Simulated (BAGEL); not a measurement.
# C3H8BN (SMILES BN(C)C=C): a chain of runs

We compute the energy (HF/ANO-RCC-VDZP), then a single-point energy (CASSCF(2,2)/ANO-RCC-VDZP) of C3H8BN. 

The calculation is run with BAGEL 1.2.2.

## Step 1: The molecule

C3H8BN: 13 atoms, total charge 0, spin state singlet. As SMILES, `BN(C)C=C`. Geometry: relaxed at PBE0-D4/def2-TZVP. This is one conformer, not always the lowest.

Bond lengths: B1–N2 1.399 Å, N2–C3 1.449 Å, N2–C4 1.395 Å, C4–C5 1.331 Å, B1–H6 1.195 Å, B1–H7 1.195 Å, C3–H8 1.094 Å, C3–H9 1.094 Å, C3–H10 1.087 Å, C4–H11 1.084 Å, C5–H12 1.082 Å, C5–H13 1.081 Å. Some angles: B1–N2–C3 122.3°, B1–N2–C4 121.2°, C3–N2–C4 116.5°, N2–C4–C5 126.4°, N2–B1–H6 118.5°, N2–B1–H7 119.0°, N2–C3–H8 110.7°, N2–C3–H9 110.7°, N2–C3–H10 109.1°, N2–C4–H11 112.9°.

## Step 2: The energy at HF/ANO-RCC-VDZP (DKH2, density fitting with svp-jkfit) (run 1)

Input file hf.json:

```json
{ "bagel": [

{
  "title": "molecule",
  "basis": "ano-rcc-vdzp.json",
  "df_basis": "svp-jkfit",
  "dkh": true,
  "geometry": [
    { "atom": "B", "xyz": [ -0.30122234,  0.70014353, -3.49788306 ] },
    { "atom": "N", "xyz": [  0.07237651,  0.23602679, -0.92275327 ] },
    { "atom": "C", "xyz": [  2.43472314,  0.80615716,  0.33769406 ] },
    { "atom": "C", "xyz": [ -1.83284537, -0.80861381,  0.56842962 ] },
    { "atom": "C", "xyz": [ -1.68960413, -1.32904438,  3.02412872 ] },
    { "atom": "H", "xyz": [ -2.30149745,  0.18046884, -4.40910899 ] },
    { "atom": "H", "xyz": [  1.38422439,  1.59795241, -4.70296141 ] },
    { "atom": "H", "xyz": [  3.26166729, -0.90574573,  1.15065424 ] },
    { "atom": "H", "xyz": [  2.13765819,  2.16392539,  1.86856119 ] },
    { "atom": "H", "xyz": [  3.74751588,  1.60570029, -1.02593231 ] },
    { "atom": "H", "xyz": [ -3.54890566, -1.19109438, -0.48301400 ] },
    { "atom": "H", "xyz": [ -0.01851932, -0.98001197,  4.14908268 ] },
    { "atom": "H", "xyz": [ -3.30702072, -2.14200456,  3.97163740 ] }
  ]
},
{ "title": "hf" },
{ "title": "print", "file": "orbitals.molden", "orbitals": true }

]}
```

The basis set ANO-RCC-VDZP is read from a file made from the Basis Set Exchange's data (not shown).

Launch:

```
$ BAGEL_NUM_THREADS=1 BAGEL hf.json > hf.out
```

Log:

```text
* using 1 threads per process

  ===============================================================
  ===============================================================

  *** Geometry ***

  { "atom" : "B", "xyz" : [     -0.301222,      0.700144,     -3.497883 ] },
  { "atom" : "N", "xyz" : [      0.072377,      0.236027,     -0.922753 ] },
  { "atom" : "C", "xyz" : [      2.434723,      0.806157,      0.337694 ] },
  { "atom" : "C", "xyz" : [     -1.832845,     -0.808614,      0.568430 ] },
  { "atom" : "C", "xyz" : [     -1.689604,     -1.329044,      3.024129 ] },
  { "atom" : "H", "xyz" : [     -2.301497,      0.180469,     -4.409109 ] },
  { "atom" : "H", "xyz" : [      1.384224,      1.597952,     -4.702961 ] },
  { "atom" : "H", "xyz" : [      3.261667,     -0.905746,      1.150654 ] },
  { "atom" : "H", "xyz" : [      2.137658,      2.163925,      1.868561 ] },
  { "atom" : "H", "xyz" : [      3.747516,      1.605700,     -1.025932 ] },
  { "atom" : "H", "xyz" : [     -3.548906,     -1.191094,     -0.483014 ] },
  { "atom" : "H", "xyz" : [     -0.018519,     -0.980012,      4.149083 ] },
  { "atom" : "H", "xyz" : [     -3.307021,     -2.142005,      3.971637 ] },

  Number of auxiliary basis functions:      521

  Since a DF basis is specified, we compute 2- and 3-index integrals:
    o Being stored without compression. Storage requirement is 0.050 GB

  Number of basis functions:      110
  Number of electrons      :       38

    * METHOD: MOLECULE                             0.93

  *** RHF ***

  === Nuclear Repulsion ===
   163.9082950478

      * DIIS with orbital gradients will be used.

  === RHF iteration (ano-rcc-vdzp.json) ===
      0       -197.34185110          0.01571339           0.09
      1       -197.50761456          0.00766339           0.09
      2       -197.53833875          0.00175918           0.09
      3       -197.54081533          0.00050696           0.09
      4       -197.54099384          0.00014959           0.10
      5       -197.54101018          0.00003446           0.09
      6       -197.54101247          0.00002098           0.10
      7       -197.54101305          0.00000567           0.09
      8       -197.54101311          0.00000260           0.09
      9       -197.54101312          0.00000078           0.09
     10       -197.54101312          0.00000044           0.09
     11       -197.54101312          0.00000013           0.10
     12       -197.54101312          0.00000005           0.09
     13       -197.54101312          0.00000002           0.09
     14       -197.54101312          0.00000000           0.09
    * SCF iteration converged.

    * Permanent dipole moment:
           (   -0.242939,    -0.028708,    -0.258119) a.u.

    * METHOD: HF                                   3.15

    * METHOD: PRINT                                0.03

  ===============================================================
```

It took 4.5 s on 1 thread of Arm Neoverse V1, shared host; peak memory 0.17 GiB.

## Step 3: The energy at CASSCF(2,2)/ANO-RCC-VDZP (DKH2, density fitting with svp-jkfit, 2 states averaged) (run 2)

Input file calc.json:

```json
{ "bagel": [

{
  "title": "molecule",
  "basis": "ano-rcc-vdzp.json",
  "df_basis": "svp-jkfit",
  "angstrom": "false",
  "dkh": "true",
  "geometry": [
    { "atom": "B", "xyz": [    -0.30122234,     0.70014353,    -3.49788306 ] },
    { "atom": "N", "xyz": [     0.07237651,     0.23602679,    -0.92275327 ] },
    { "atom": "C", "xyz": [     2.43472314,     0.80615716,     0.33769406 ] },
    { "atom": "C", "xyz": [    -1.83284537,    -0.80861381,     0.56842962 ] },
    { "atom": "C", "xyz": [    -1.68960413,    -1.32904438,     3.02412872 ] },
    { "atom": "H", "xyz": [    -2.30149745,     0.18046884,    -4.40910899 ] },
    { "atom": "H", "xyz": [     1.38422439,     1.59795241,    -4.70296141 ] },
    { "atom": "H", "xyz": [     3.26166729,    -0.90574573,     1.15065424 ] },
    { "atom": "H", "xyz": [     2.13765819,     2.16392539,     1.86856119 ] },
    { "atom": "H", "xyz": [     3.74751588,     1.60570029,    -1.02593231 ] },
    { "atom": "H", "xyz": [    -3.54890566,    -1.19109438,    -0.48301400 ] },
    { "atom": "H", "xyz": [    -0.01851932,    -0.98001197,     4.14908268 ] },
    { "atom": "H", "xyz": [    -3.30702072,    -2.14200456,     3.97163740 ] }
  ]
},

{
  "title": "hf"
},

{
  "title": "casscf",
  "nstate": 2,
  "nact": 2,
  "nclosed": 18,
  "active": [19, 25],
  "maxiter": 200,
  "natocc": "true"
},

{
  "title": "print",
  "file": "orbitals.molden",
  "orbitals": "true"
}

]}
```

The basis set ANO-RCC-VDZP is read from a file made from the Basis Set Exchange's data (not shown).

Launch:

```
$ BAGEL_NUM_THREADS=1 BAGEL calc.json > calc.out
```

Log:

```text
* using 1 threads per process

  ===============================================================
  ===============================================================

  *** Geometry ***

  { "atom" : "B", "xyz" : [     -0.301222,      0.700144,     -3.497883 ] },
  { "atom" : "N", "xyz" : [      0.072377,      0.236027,     -0.922753 ] },
  { "atom" : "C", "xyz" : [      2.434723,      0.806157,      0.337694 ] },
[... 9 lines of this table left out ...]
  { "atom" : "H", "xyz" : [     -3.307021,     -2.142005,      3.971637 ] },

  Number of auxiliary basis functions:      521

  Since a DF basis is specified, we compute 2- and 3-index integrals:
    o Being stored without compression. Storage requirement is 0.050 GB

  Number of basis functions:      110
  Number of electrons      :       38

    * METHOD: MOLECULE                             0.93

  *** RHF ***

  === Nuclear Repulsion ===
   163.9082950478

      * DIIS with orbital gradients will be used.

  === RHF iteration (ano-rcc-vdzp.json) ===
      0       -197.34185110          0.01571339           0.10
      1       -197.50761456          0.00766339           0.10
      2       -197.53833875          0.00175918           0.09
[... 11 lines of this table left out ...]
     14       -197.54101312          0.00000000           0.09
    * SCF iteration converged.

    * Permanent dipole moment:
           (   -0.242939,    -0.028708,    -0.258119) a.u.

    * METHOD: HF                                   3.23

  ---------------------------
      CASSCF calculation
  ---------------------------

    ==== Active orbitals : =====
         Orbital 19
         Orbital 25
    ============================

    * nstate   :      2
    * nclosed  :     18
    * nact     :      2
    * nvirt    :     90
  === CASSCF iteration (ano-rcc-vdzp.json) ===

    * Using the second-order algorithm

      0  0      -197.54330541     4.80e-03      0.03
      0  1      -197.18683081     0.00e+00      0.03

[... 49 lines of this table left out ...]
     17  1      -197.20308743     0.00e+00      0.50

    * Second-order optimization converged. *

     guess   0:   closed 1.                   open ..
     guess   1:   closed ..                   open 11

  === FCI iteration ===

      0  0      -197.53946363     2.70e-02      0.00
      0  1      -197.20303180     1.97e-03      0.00

      1  0 *    -197.54420990     1.27e-16      0.00
      1  1 *    -197.20308743     6.40e-17      0.00

     * ci vector, state   0, <S^2> = 0.0000
       2.     0.9834378548
       ab     0.1121696768
       ba     0.1121696768
       .2    -0.0876693390

     * ci vector, state   1, <S^2> = 0.0000
       ab    -0.6981532522
       ba    -0.6981532522
       2.     0.1580052889

    * METHOD: CASSCF                              13.06

    * METHOD: PRINT                                0.03

  ===============================================================
```

Wall time 17 s (1 thread of Arm Neoverse V1, shared host); peak memory 0.18 GiB.

## Step 4: Summary of results

| quantity | value |
| --- | --- |
| run 1, HF/ANO-RCC-VDZP: total energy | -197.54101 Eh |
| run 1, HF/ANO-RCC-VDZP: dipole moment | 0.90 D |
| run 1, HF/ANO-RCC-VDZP: HOMO energy | -8.96 eV |
| run 1, HF/ANO-RCC-VDZP: LUMO energy | 2.46 eV |
| run 1, HF/ANO-RCC-VDZP: HOMO–LUMO gap | 11.41 eV |
| run 2, CASSCF(2,2)/ANO-RCC-VDZP: energy of the lowest of 2 roots | -197.54421 Eh |
| run 2, CASSCF(2,2)/ANO-RCC-VDZP: lowest excitation energy within this active space | 9.28 eV |

What this shows: The basis has no diffuse functions, so Rydberg states are missing or pushed up, and the true lowest state may lie lower.
